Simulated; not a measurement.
# TeAu: a closer look at a trial structure

Aim: for this structure of TeAu, fit an equation of state.

Program: an electronic-structure code. Level of theory: DFT PBE, scalar-relativistic, plane waves, PAW. These are calculated values, not measurements.

## (1) The structure to begin with

The structure is cubic, space group F-43m (No. 216). The conventional cell has a = 6.273 Å, b = 6.273 Å, c = 6.273 Å, α = 90.00°, β = 90.00°, γ = 90.00°. Around Te (site symmetry -43m) lie 4 Au at 2.72 Å. Around Au (site symmetry -43m) lie 4 Te at 2.72 Å.

Coordinates:

```cif
data_structure
_symmetry_space_group_name_H-M 'F-43m'
_symmetry_Int_Tables_number 216
_cell_length_a 6.2727
_cell_length_b 6.2727
_cell_length_c 6.2727
_cell_angle_alpha 90.000
_cell_angle_beta 90.000
_cell_angle_gamma 90.000
_cell_volume 246.82
loop_
_atom_site_label
_atom_site_type_symbol
_atom_site_symmetry_multiplicity
_atom_site_Wyckoff_symbol
_atom_site_fract_x
_atom_site_fract_y
_atom_site_fract_z
_atom_site_occupancy
Te1 Te 4 a 0.00000 0.00000 0.00000 1
Au1 Au 4 c 0.25000 0.25000 0.25000 1
```

The cell was relaxed beforehand at this level, from an invented guess; it needn't be the stable form of this composition. At a tolerance of 0.05 Å it has space group F-43m (No. 216); it has 30.85 Å³/atom, an uncorrected energy of -0.01 eV/atom over the elements and, on its mesh, gap none (metal).

## (2) Point at V/V0 = 0.97

The input, input.yaml:

```yaml
crystal:
  lattice:
    - [0.0, 3.1046892631, 3.1046892631]
    - [3.1046892631, 0.0, 3.1046892631]
    - [3.1046892631, 3.1046892631, 0.0]
  atoms:
    - { symbol: Te, position: [0.0, 0.0, 0.0] }
    - { symbol: Au, position: [0.75, 0.75, 0.75] }
basis:
  ecutwfc: 420
kpoints:
  mp_grid: { grid: [16, 16, 16] }
hamiltonian:
  xc: pbe
scf:
  occupations: { method: gaussian, width: 0.1 }
output:
  forces: true
  stress: true
  eigenvalues: true
```

On the command line:

```
> dft run input.yaml --threads 1 --pin off --max-ram 2048MiB --backend cpu --events-out ev --progress --plain --runs-dir out
```

Log (excerpt; [...] marks lines left out):

```text
Warning: RAYON_NUM_THREADS=1 ignored (pool sized by the plan → 1); use --threads N
[...]
Pseudopotentials: kind: paw
Pseudopotential: Te, paw, valence charge 16, recommended cutoff 420 eV (normal), Te.paw
Pseudopotential: Au, paw, valence charge 19, recommended cutoff 420 eV (normal), Au.paw
Functional definition: PBE
[...]
Crystal: 2 atoms, lattice volume = 59.853 Å³
Basis set: ecut = 420 eV, 1211 PW (Γ), exchange–correlation on 60×60×60 points (8 copies of the dense FFT grid, shifted against one another)
Bands: 22, of which v1, the nominal top of the filled ones, is band 18 counted from 1 (17 counted from 0)
Symmetry: 24 space group operations
Space group: F-43m (ITA 216), of the structure as read, at distance tolerance 3.9e-5 Å
k-points: 145 of 4096 (time reversal used)
[...]
SCF iter   1: F=—  HF=-20129.287723 eV  |F-HF|=—  |Δ(HF+E_count)|=         —  Δρ=1.49e-3  dr2=1.38e-3  ethr=1.77e-3  ⟨swp⟩=5.9  Hψ=15572  notcnv=0
[...]
SCF iter   6: F=-20129.288924 eV  HF=-20129.288924 eV  |F-HF|=4.68e-9  |Δ(HF+E_count)|=   7.99e-8  Δρ=2.87e-6  dr2=6.17e-9  ethr=2.86e-10  ⟨swp⟩=6.6  Hψ=14040  notcnv=0
[...]
SCF converged after 6 iterations
Free energy (F): -20129.288924 eV
[...]
E sigma→0 (E₀):  -20129.285450 eV
Entropy (-TS):   -0.006948 eV (-3.474 meV/atom)
Fermi energy:    9.737777 eV
[...]
--- Forces (eV/Å), atoms counted from 1 ---
  atom   1  Te    -0.00000000    -0.00000000     0.00000000
  atom   2  Au    -0.00000000    -0.00000000    -0.00000000
[...]
--- Stress (GPa, compression-positive) ---
        1.882953       0.000000       0.000000
        0.000000       1.882953      -0.000000
        0.000000      -0.000000       1.882953
  P = ⅓ Tr σ = 1.8830 GPa (18.830 kbar)
--- Band table (eV; the first three rows and the last of 145) ---
  k-point 0: bands = ["-95.6231", "-47.0708", "-47.0708", "-47.0708", "-27.2411", "-27.2411", "-27.2411", "-27.2300", "-27.2300", "-2.4158", "4.5432", "4.5432", "4.5432", "5.8522", "5.8522", "10.8698", "11.3003", "11.3003", "11.3003", "15.1526", "15.1526", "15.1526"]
[...]
```

Wall time 8.2 s (1 thread of Intel Xeon Platinum 8488C (Sapphire Rapids), shared host); peak memory 0.54 GiB.

## (3) A further run, with the input changed

The input, input.yaml:

```yaml
crystal:
  lattice:
    - [0.0, 1.64293015, 1.64293015]
    - [1.64293015, 0.0, 1.64293015]
    - [1.64293015, 1.64293015, 0.0]
  atoms:
    - { symbol: Te, position: [0.0, 0.0, 0.0] }
    - { symbol: Au, position: [0.75, 0.75, 0.75] }
basis:
  ecutwfc: 420
kpoints:
  mp_grid: { grid: [16, 16, 16] }
hamiltonian:
  xc: pbe
scf:
  occupations: { method: gaussian, width: 0.1 }
  max_iter: 100
output:
  forces: true
  eigenvalues: true
  stress: true
```

On the command line:

```
> dft run input.yaml --threads 1 --pin off --max-ram 2048MiB --backend cpu --events-out ev --progress --plain --runs-dir out
```

Log (excerpt; [...] marks lines left out):

```text
Warning: RAYON_NUM_THREADS=1 ignored (pool sized by the plan → 1); use --threads N
[...]
[... 4 set-up lines as earlier in the session ...]
[...]
Crystal: 2 atoms, lattice volume = 8.869 Å³
Basis set: ecut = 420 eV, 169 PW (Γ), exchange–correlation on 32×32×32 points (8 copies of the dense FFT grid, shifted against one another)
Bands: 22, of which v1, the nominal top of the filled ones, is band 18 counted from 1 (17 counted from 0)
[... 1 set-up line as earlier in the session ...]
Space group: F-43m (ITA 216), of the structure as read, at distance tolerance 2.1e-5 Å
k-points: 145 of 4096 (time reversal used)
[...]
SCF iter   1: F=—  HF=-19861.900256 eV  |F-HF|=—  |Δ(HF+E_count)|=         —  Δρ=1.25e0  dr2=4.86e1  ethr=1.77e-3  ⟨swp⟩=15.6  Hψ=29726  notcnv=0
[...]
SCF iter   9: F=-19843.617308 eV  HF=-19843.617308 eV  |F-HF|=8.27e-9  |Δ(HF+E_count)|=   5.90e-8  Δρ=1.16e-5  dr2=7.80e-9  ethr=2.86e-10  ⟨swp⟩=20.3  Hψ=27880  notcnv=0
[...]
SCF converged after 9 iterations
Free energy (F): -19843.617308 eV
[...]
E sigma→0 (E₀):  -19843.615409 eV
Entropy (-TS):   -0.003799 eV (-1.899 meV/atom)
Fermi energy:    92.165169 eV
[...]
--- Forces (eV/Å), atoms counted from 1 ---
  atom   1  Te    -0.00000000     0.00000000    -0.00000000
  atom   2  Au     0.00000000    -0.00000000     0.00000000
[...]
--- Stress (GPa, compression-positive) ---
    10048.820451       0.000000       0.000000
        0.000000   10048.820451      -0.000000
        0.000000      -0.000000   10048.820451
  P = ⅓ Tr σ = 10048.8205 GPa (100488.205 kbar)
--- Band table (eV; the first three rows and the last of 145) ---
  k-point 0: bands = ["-35.2317", "9.7519", "9.7519", "9.7519", "35.0698", "35.0698", "43.1622", "43.1622", "43.1622", "54.7925", "64.7476", "64.7476", "64.7476", "72.5778", "72.5778", "89.2056", "89.2056", "89.2056", "91.8636", "103.0793", "103.0793", "103.0793"]
[...]
```

It took 4.5 s on 1 thread of Intel Xeon Platinum 8488C (Sapphire Rapids), shared host; peak memory 0.38 GiB.

## (4) A look at that input

The program finished normally. It gives a pressure of 10049 GPa, far from the sound run.

Lengths in ångström are taken as bohr, or scaled as if they were, so every distance is 0.53 of its value. The shortest distance in the input is 1.42 Å, between atoms 1 (Te) and 2 (Au).

Remedy: give the lengths in the unit that the input reads.

```tsv
run	ending	energy change	pressure (GPa)	gap (eV)	force (eV/Å)	cycles	time
step 2	converged	0	1.9	0.00	0.00	6	8.2 s
altered	converged	+142.84 eV/atom	10048.8	0.00	0.00	9	4.5 s
```

Changing the structure moves the energy by +142.84 eV/atom, and the pressure goes from 1.9 to 10048.8 GPa. Cost: 9 SCF cycles against 6, 4.5 s against 8.2 s.

## (5) The cell scaled to 1.03 of its volume

Edit input.yaml of step 2 so:

```diff
@@ -2,5 +2,5 @@
   lattice:
-    - [0.0, 3.1046892631, 3.1046892631]
-    - [3.1046892631, 0.0, 3.1046892631]
-    - [3.1046892631, 3.1046892631, 0.0]
+    - [0.0, 3.1674271614, 3.1674271614]
+    - [3.1674271614, 0.0, 3.1674271614]
+    - [3.1674271614, 3.1674271614, 0.0]
   atoms:
```

On the command line:

```
> dft run input.yaml --threads 1 --pin off --max-ram 2048MiB --backend cpu --events-out ev --progress --plain --runs-dir out
```

Log (excerpt; [...] marks lines left out):

```text
Warning: RAYON_NUM_THREADS=1 ignored (pool sized by the plan → 1); use --threads N
[...]
[... 4 set-up lines as earlier in the session ...]
[...]
Crystal: 2 atoms, lattice volume = 63.555 Å³
Basis set: ecut = 420 eV, 1243 PW (Γ), exchange–correlation on 60×60×60 points (8 copies of the dense FFT grid, shifted against one another)
Bands: 22, of which v1, the nominal top of the filled ones, is band 18 counted from 1 (17 counted from 0)
[... 1 set-up line as earlier in the session ...]
Space group: F-43m (ITA 216), of the structure as read, at distance tolerance 4.0e-5 Å
k-points: 145 of 4096 (time reversal used)
[...]
SCF iter   1: F=—  HF=-20129.289507 eV  |F-HF|=—  |Δ(HF+E_count)|=         —  Δρ=1.72e-3  dr2=2.22e-3  ethr=1.77e-3  ⟨swp⟩=6.0  Hψ=15521  notcnv=0
[...]
SCF iter   6: F=-20129.290732 eV  HF=-20129.290732 eV  |F-HF|=6.25e-9  |Δ(HF+E_count)|=   1.13e-7  Δρ=4.08e-6  dr2=1.22e-8  ethr=2.86e-10  ⟨swp⟩=6.5  Hψ=14016  notcnv=0
[...]
SCF converged after 6 iterations
Free energy (F): -20129.290732 eV
[...]
E sigma→0 (E₀):  -20129.286833 eV
Entropy (-TS):   -0.007798 eV (-3.899 meV/atom)
Fermi energy:    8.774035 eV
[...]
--- Forces (eV/Å), atoms counted from 1 ---
  atom   1  Te    -0.00000000     0.00000000     0.00000000
  atom   2  Au    -0.00000000     0.00000000    -0.00000000
[...]
--- Stress (GPa, compression-positive) ---
       -1.510604      -0.000000       0.000000
        0.000000      -1.510604      -0.000000
       -0.000000      -0.000000      -1.510604
  P = ⅓ Tr σ = -1.5106 GPa (-15.106 kbar)
--- Band table (eV; the first three rows and the last of 145) ---
  k-point 0: bands = ["-96.3505", "-47.7953", "-47.7953", "-47.7953", "-28.1017", "-28.1017", "-28.1017", "-28.0935", "-28.0935", "-3.0232", "3.9364", "3.9364", "3.9364", "5.1517", "5.1517", "9.6871", "10.1762", "10.1762", "10.1762", "14.2005", "14.2005", "14.2005"]
[...]
```

Wall time 9.5 s (1 thread of Intel Xeon Platinum 8488C (Sapphire Rapids), shared host); peak memory 0.55 GiB.

## (6) A further run, with the input changed

Edit input.yaml of step 5 so:

```diff
@@ -9,3 +9,3 @@
 basis:
-  ecutwfc: 420
+  ecutwfc: "80 eV"
 kpoints:
@@ -16,5 +16,6 @@
   occupations: { method: gaussian, width: 0.1 }
+  max_iter: 50
 output:
   forces: true
+  eigenvalues: true
   stress: true
-  eigenvalues: true
```

On the command line:

```
> dft run input.yaml --threads 1 --pin off --max-ram 2048MiB --backend cpu --events-out ev --progress --plain --runs-dir out
```

Log (excerpt; [...] marks lines left out):

```text
Warning: basis.ecutwfc = 80 eV is below the records' recommended 420 eV, and the density's cutoff is lower with it unless basis.ecutrho_ratio is high enough to keep the records' density cutoff: compare with a run at a higher cutoff
Warning: RAYON_NUM_THREADS=1 ignored (pool sized by the plan → 1); use --threads N
[...]
[... 4 set-up lines as earlier in the session ...]
[...]
Crystal: 2 atoms, lattice volume = 63.555 Å³
Basis set: ecut = 80 eV, 113 PW (Γ), exchange–correlation on 30×30×30 points (8 copies of the dense FFT grid, shifted against one another)
Bands: 22, of which v1, the nominal top of the filled ones, is band 18 counted from 1 (17 counted from 0)
[... 2 set-up lines as earlier in the session ...]
k-points: 145 of 4096 (time reversal used)
[...]
SCF iter   1: F=—  HF=-19619.461523 eV  |F-HF|=—  |Δ(HF+E_count)|=         —  Δρ=9.77e-1  dr2=5.63e2  ethr=1.77e-3  ⟨swp⟩=5.0  Hψ=12655  notcnv=0
[...]
SCF iter  11: F=-19258.235269 eV  HF=-19258.235269 eV  |F-HF|=3.57e-10  |Δ(HF+E_count)|=   2.07e-8  Δρ=7.97e-7  dr2=4.66e-10  ethr=2.86e-10  ⟨swp⟩=4.9  Hψ=10927  notcnv=0
[...]
SCF converged after 11 iterations
Free energy (F): -19258.235269 eV
[...]
E sigma→0 (E₀):  -19258.231229 eV
Entropy (-TS):   -0.008079 eV (-4.040 meV/atom)
Fermi energy:    6.680390 eV
[...]
--- Forces (eV/Å), atoms counted from 1 ---
  atom   1  Te     0.00000000    -0.00000000     0.00000000
  atom   2  Au     0.00000000     0.00000000     0.00000000
[...]
--- Stress (GPa, compression-positive) ---
     -132.354386       0.000000       0.000000
        0.000000    -132.354386      -0.000000
        0.000000      -0.000000    -132.354386
  P = ⅓ Tr σ = -132.3544 GPa (-1323.544 kbar)
--- Band table (eV; the first three rows and the last of 145) ---
  k-point 0: bands = ["-142.1369", "-78.2392", "-78.2392", "-78.2392", "-18.9756", "-18.9756", "-18.9756", "-17.3949", "-17.3949", "-11.7998", "1.4049", "1.4049", "1.4049", "3.4750", "3.4750", "6.0717", "6.5356", "6.5356", "6.5356", "19.2587", "19.2587", "19.2587"]
[...]
```

Run time: 2.6 s. Hardware: 1 thread of Intel Xeon Platinum 8488C (Sapphire Rapids), shared host; peak memory 0.33 GiB.

## (7) A look at that input

This run ends as converged, with warnings (cutoff below recommended). It gives a pressure of -132 GPa, far from the sound run.

Look at the input: basis.ecutwfc is 80 eV. With so few plane waves the basis is incomplete by a wide margin. The potentials' recommended cutoff is 420 eV.

To undo it: set basis.ecutwfc to 420.

```tsv
run	ending	energy change	pressure (GPa)	gap (eV)	force (eV/Å)	cycles	time
step 5	converged	0	-1.5	0.00	0.00	6	9.5 s
altered	converged	+435.53 eV/atom	-132.4	0.00	0.00	11	2.6 s
```

Changing the cutoff moves the energy by +435.53 eV/atom, and the pressure goes from -1.5 to -132.4 GPa. The lower cutoff gives the higher energy: the smaller basis describes the state less well. The log warns that the cutoff is under what these potentials recommend, so the shift is basis error. Cost: 11 SCF cycles against 6, 2.6 s against 9.5 s.

## (8) Point at V/V0 = 0.94

Edit input.yaml of step 5 so:

```diff
@@ -2,5 +2,5 @@
   lattice:
-    - [0.0, 3.1674271614, 3.1674271614]
-    - [3.1674271614, 0.0, 3.1674271614]
-    - [3.1674271614, 3.1674271614, 0.0]
+    - [0.0, 3.072346398, 3.072346398]
+    - [3.072346398, 0.0, 3.072346398]
+    - [3.072346398, 3.072346398, 0.0]
   atoms:
```

On the command line:

```
> dft run input.yaml --threads 1 --pin off --max-ram 2048MiB --backend cpu --events-out ev --progress --plain --runs-dir out
```

Log (excerpt; [...] marks lines left out):

```text
Warning: RAYON_NUM_THREADS=1 ignored (pool sized by the plan → 1); use --threads N
[...]
[... 4 set-up lines as earlier in the session ...]
[...]
Crystal: 2 atoms, lattice volume = 58.002 Å³
Basis set: ecut = 420 eV, 1139 PW (Γ), exchange–correlation on 60×60×60 points (8 copies of the dense FFT grid, shifted against one another)
Bands: 22, of which v1, the nominal top of the filled ones, is band 18 counted from 1 (17 counted from 0)
[... 2 set-up lines as earlier in the session ...]
k-points: 145 of 4096 (time reversal used)
[...]
SCF iter   1: F=—  HF=-20129.253405 eV  |F-HF|=—  |Δ(HF+E_count)|=         —  Δρ=1.35e-3  dr2=1.04e-3  ethr=1.77e-3  ⟨swp⟩=6.0  Hψ=15619  notcnv=0
[...]
SCF iter   6: F=-20129.254576 eV  HF=-20129.254576 eV  |F-HF|=4.07e-9  |Δ(HF+E_count)|=   4.56e-8  Δρ=2.50e-6  dr2=4.55e-9  ethr=2.56e-10  ⟨swp⟩=3.9  Hψ=13295  notcnv=0
[...]
SCF converged after 6 iterations
Free energy (F): -20129.254576 eV
[...]
E sigma→0 (E₀):  -20129.251301 eV
Entropy (-TS):   -0.006550 eV (-3.275 meV/atom)
Fermi energy:    10.265426 eV
[...]
--- Forces (eV/Å), atoms counted from 1 ---
  atom   1  Te    -0.00000000     0.00000000     0.00000000
  atom   2  Au    -0.00000000     0.00000000    -0.00000000
[...]
--- Stress (GPa, compression-positive) ---
        4.134244       0.000000       0.000000
        0.000000       4.134244      -0.000000
        0.000000      -0.000000       4.134244
  P = ⅓ Tr σ = 4.1342 GPa (41.342 kbar)
--- Band table (eV; the first three rows and the last of 145) ---
  k-point 0: bands = ["-95.2247", "-46.6745", "-46.6745", "-46.6745", "-26.7706", "-26.7706", "-26.7706", "-26.7578", "-26.7578", "-2.0874", "4.8752", "4.8752", "4.8752", "6.2345", "6.2345", "11.5206", "11.9184", "11.9184", "11.9184", "15.6756", "15.6756", "15.6756"]
[...]
```

Run time: 8.1 s. Hardware: 1 thread of Intel Xeon Platinum 8488C (Sapphire Rapids), shared host; peak memory 0.53 GiB.

## (9) Volume × 1.06

Edit input.yaml of step 8 so:

```diff
@@ -2,5 +2,5 @@
   lattice:
-    - [0.0, 3.072346398, 3.072346398]
-    - [3.072346398, 0.0, 3.072346398]
-    - [3.072346398, 3.072346398, 0.0]
+    - [0.0, 3.1978850602, 3.1978850602]
+    - [3.1978850602, 0.0, 3.1978850602]
+    - [3.1978850602, 3.1978850602, 0.0]
   atoms:
```

On the command line:

```
> dft run input.yaml --threads 1 --pin off --max-ram 2048MiB --backend cpu --events-out ev --progress --plain --runs-dir out
```

Log (excerpt; [...] marks lines left out):

```text
Warning: RAYON_NUM_THREADS=1 ignored (pool sized by the plan → 1); use --threads N
[...]
[... 4 set-up lines as earlier in the session ...]
[...]
Crystal: 2 atoms, lattice volume = 65.406 Å³
Basis set: ecut = 420 eV, 1243 PW (Γ), exchange–correlation on 64×64×64 points (8 copies of the dense FFT grid, shifted against one another)
Bands: 22, of which v1, the nominal top of the filled ones, is band 18 counted from 1 (17 counted from 0)
[... 2 set-up lines as earlier in the session ...]
k-points: 145 of 4096 (time reversal used)
[...]
SCF iter   1: F=—  HF=-20129.264510 eV  |F-HF|=—  |Δ(HF+E_count)|=         —  Δρ=1.82e-3  dr2=2.71e-3  ethr=1.77e-3  ⟨swp⟩=6.0  Hψ=15498  notcnv=0
[...]
SCF iter   6: F=-20129.265715 eV  HF=-20129.265715 eV  |F-HF|=8.37e-9  |Δ(HF+E_count)|=   7.96e-8  Δρ=4.53e-6  dr2=1.57e-8  ethr=2.86e-10  ⟨swp⟩=6.5  Hψ=13992  notcnv=0
[...]
SCF converged after 6 iterations
Free energy (F): -20129.265715 eV
[...]
E sigma→0 (E₀):  -20129.261641 eV
Entropy (-TS):   -0.008149 eV (-4.074 meV/atom)
Fermi energy:    8.333661 eV
[...]
--- Forces (eV/Å), atoms counted from 1 ---
  atom   1  Te    -0.00000000     0.00000000     0.00000000
  atom   2  Au    -0.00000000     0.00000000    -0.00000000
[...]
--- Stress (GPa, compression-positive) ---
       -2.780439       0.000000       0.000000
        0.000000      -2.780439      -0.000000
        0.000000      -0.000000      -2.780439
  P = ⅓ Tr σ = -2.7804 GPa (-27.804 kbar)
--- Band table (eV; the first three rows and the last of 145) ---
  k-point 0: bands = ["-96.6836", "-48.1275", "-48.1275", "-48.1275", "-28.4963", "-28.4963", "-28.4963", "-28.4892", "-28.4892", "-3.3048", "3.6583", "3.6583", "3.6583", "4.8297", "4.8297", "9.1491", "9.6637", "9.6637", "9.6638", "13.7660", "13.7660", "13.7660"]
[...]
```

Wall time 9.7 s (1 thread of Intel Xeon Platinum 8488C (Sapphire Rapids), shared host); peak memory 0.55 GiB.

## (10) Fit of the equation of state

```tsv
volume (Å³/atom)	energy above the lowest point (meV/atom)	pressure (GPa)	gap on the mesh (eV)
29.001	22.3	4.13	0.00
29.926	5.2	1.88	0.00
30.852	0.0	0.02	0.00
31.778	4.5	-1.51	0.00
32.703	17.1	-2.78	0.00
```

## (11) Summary of results

```
                     quantity          value
equilibrium volume of the fit  30.86 Å³/atom
                 bulk modulus         56 GPa
      its pressure derivative            5.4
```

**Reading.** The fit puts the minimum at 30.86 Å³/atom with B = 56 GPa and B' = 5.4. The runs treat Au, Te without spin-orbit coupling.
